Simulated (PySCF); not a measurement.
# La(NO2)3: other spin states and a change of surroundings

Computed with PySCF 2.14.0. Level: r2SCAN, La lcecp-1-SVP with ECP46, O def2-SVP, N def2-SVP; scalar-relativistic core potentials, no spin–orbit coupling.

### Step 1. The starting structure

10 atoms, charge 0, spin multiplicity 1.

Bond lengths: La1–O2 2.485 Å, La1–O3 2.485 Å, La1–N4 2.953 Å, La1–O5 2.485 Å, La1–O6 2.485 Å, La1–N7 2.953 Å, La1–O8 2.485 Å, La1–O9 2.485 Å, La1–N10 2.953 Å, O2–N4 1.264 Å, O3–N4 1.264 Å, O5–N7 1.264 Å, O6–N7 1.264 Å, O8–N10 1.264 Å, O9–N10 1.264 Å. Angles: O2–La1–O3 50.1°, O2–La1–N4 25.0°, O2–La1–O5 103.4°, O2–La1–O6 126.1°, O2–La1–N7 116.9°, O2–La1–O8 103.4°, O2–La1–O9 126.1°, O2–La1–N10 116.9°, O3–La1–N4 25.0°, O3–La1–O5 126.1°, O3–La1–O6 103.4°, O3–La1–N7 116.9°, O3–La1–O8 126.1°, O3–La1–O9 103.4°, O3–La1–N10 116.9°, N4–La1–O5 116.9°, N4–La1–O6 116.9°, N4–La1–N7 120.0° and more.

Coordinates:

```
La    0.0000    0.0000    0.0000
O     2.2511    0.0000    1.0514
O     2.2511    0.0000   -1.0514
N     2.9533    0.0000    0.0000
O    -1.1256    1.9495    1.0514
O    -1.1256    1.9495   -1.0514
N    -1.4766    2.5576    0.0000
O    -1.1256   -1.9495    1.0514
O    -1.1256   -1.9495   -1.0514
N    -1.4767   -2.5576    0.0000
```

Formal oxidation states: La +3. The 4f shell is empty and lies in the core potential. An earlier session relaxed this geometry at r2SCAN, La lcecp-1-SVP with ECP46, O def2-SVP, N def2-SVP (singlet, point group D3h). Its vibrations showed it to be a saddle point, relaxed within its symmetry.

Its energy there is -646.395357 Eh.

### Step 2. Multiplicity 3 at the relaxed geometry

run.py (the lines that set the calculation) reads:

```python
mol = gto.M(atom='''
La     0.00000     0.00000     0.00000
O      2.25114    -0.00001     1.05139
O      2.25114    -0.00001    -1.05139
N      2.95329    -0.00001     0.00000
O     -1.12556     1.94955     1.05139
O     -1.12556     1.94955    -1.05139
N     -1.47663     2.55763     0.00000
O     -1.12558    -1.94954     1.05139
O     -1.12558    -1.94954    -1.05139
N     -1.47666    -2.55761     0.00000''',
    basis={'La': 'lcecp-1-SVP', 'O': 'def2-SVP', 'N': 'def2-SVP'},
    ecp={'La': 'lcecp-1-SVP'},
    charge=0, spin=2)
mf = dft.UKS(mol, xc='R2SCAN')
mf.grids.atom_grid = (50, 194)  # f atoms: unpruned, at least (60, 302)
mf = mf.density_fit()  # fitting sets: La AutoAux, O def2-universal-JKFIT, N def2-universal-JKFIT
mf.conv_tol = 1e-08; mf.max_cycle = 55
mf.kernel(dm0)  # dm0: free metal ions and neutral atoms
```

Started as:

```sh
$ OMP_NUM_THREADS=4 python run.py
```

**Question.** How long does this run take on 4 threads of AMD EPYC (Zen 3), shared host?

About 69 s.
